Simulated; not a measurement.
# InSbC3: from a guess to a relaxed structure, part 3 of 3

Where does this trial cell of InSbC3 go when cell and atoms are let free?

DFT PBE, scalar-relativistic, plane waves, PAW.

### 5 Variant: ecutwfc 22.0 Ry, mp_grid.grid [9, 4, 4]

File input.yaml:

```yaml
crystal:
  lattice:
    - [2.6307049095, 0.0, 0.0]
    - [0.0, 6.3686964255, 0.0]
    - [0.0, 0.0, 6.4347137489]
  atoms:
    - { symbol: In, position: [0.5, 0.0, 0.0] }
    - { symbol: Sb, position: [0.5, 0.5, 0.0] }
    - { symbol: C, position: [0.5, 0.5, 0.3656695566] }
    - { symbol: C, position: [0.5, 0.5, 0.6343304434] }
    - { symbol: C, position: [0.0, 0.5, 0.5] }
basis:
  ecutwfc: "22.0 Ry"
kpoints:
  mp_grid: { grid: [9, 4, 4] }
hamiltonian:
  xc: pbe
scf:
  occupations: { method: gaussian, width: 0.1 }
output:
  forces: true
  eigenvalues: true
  stress: true
```

Command:

```console
$ dft run input.yaml --threads 1 --pin off --max-ram 2560MiB --backend cpu --events-out ev --progress --plain --runs-dir out
```

Log, cut to the lines that bear on the results:

```text
Warning: basis.ecutwfc = 299.325248705868 eV is below the records' recommended 420 eV, and the density's cutoff is lower with it unless basis.ecutrho_ratio is high enough to keep the records' density cutoff: compare with a run at a higher cutoff
Warning: RAYON_NUM_THREADS=1 ignored (pool sized by the plan → 1); use --threads N
[...]
Pseudopotentials: kind: paw
Pseudopotential: In, paw, valence charge 13, recommended cutoff 420 eV (normal), In.paw
Pseudopotential: Sb, paw, valence charge 15, recommended cutoff 420 eV (normal), Sb.paw
[...]
Fermi energy:    6.221972 eV
[...]
--- Forces (eV/Å), atoms counted from 1 ---
  atom   1  In     0.00000000     0.00000000     0.00000000
  atom   2  Sb    -0.00000000     0.00000000     0.00000000
  atom   3  C      0.00000000     0.00000000     0.16127177
  atom   4  C      0.00000000     0.00000000    -0.16127177
  atom   5  C     -0.00000000     0.00000000     0.00000000
[...]
--- Stress (GPa, compression-positive) ---
        2.518038       0.000000       0.000000
        0.000000      -0.595977       0.000000
        0.000000       0.000000       0.761404
  P = ⅓ Tr σ = 0.8945 GPa (8.945 kbar)
--- Band table (eV; the first three rows and the last of 45) ---
[... band rows left out ...]
[...]
```

Run time: 7.7 s. Hardware: 1 thread of Intel Xeon Platinum 8259CL at 2.50GHz (Skylake/Cascade Lake), shared host; peak memory 0.37 GiB.

```
    run     ending    energy change  pressure (GPa)  gap (eV)  force (eV/Å)  cycles     time
 step 4  converged                0             0.0      0.00          0.00       -  4.2 min
variant  converged  +112.8 meV/atom             0.9      0.00          0.16       7    7.7 s
```

Changing the cutoff and k-point mesh moves the energy by +112.8 meV/atom, and the pressure goes from 0.0 to 0.9 GPa and the largest force goes from 0.00 to 0.16 eV/Å. More than one kind of setting changed, and this run alone doesn't tell their shares apart. The log warns that the cutoff is under what these potentials recommend, so the shift holds truncation error. These settings are too coarse to quote as the system's properties.

### 6 What came out

This closing draws on all 3 parts. Changes of volume or cell count from the first structure of part 1.

```
                              quantity                                                                      value
symmetry at the end (tolerance 0.05 Å)                                                  space group Pmmm (No. 47)
                     conventional cell  a = 2.631 Å, b = 6.369 Å, c = 6.435 Å, α = 90.00°, β = 90.00°, γ = 90.00°
                                volume                                                              21.56 Å³/atom
              energy over the elements                                                              +1.75 eV/atom
                       gap on the mesh                                                               none (metal)
```

The space group Pmmm (No. 47) is kept, and the volume per atom grows by 1.7 % from the first guess. With a positive formation energy it can't be a ground state. No finished test with a distortion of lower symmetry is shown, so the end may be a saddle point. The runs treat Sb without spin-orbit coupling.
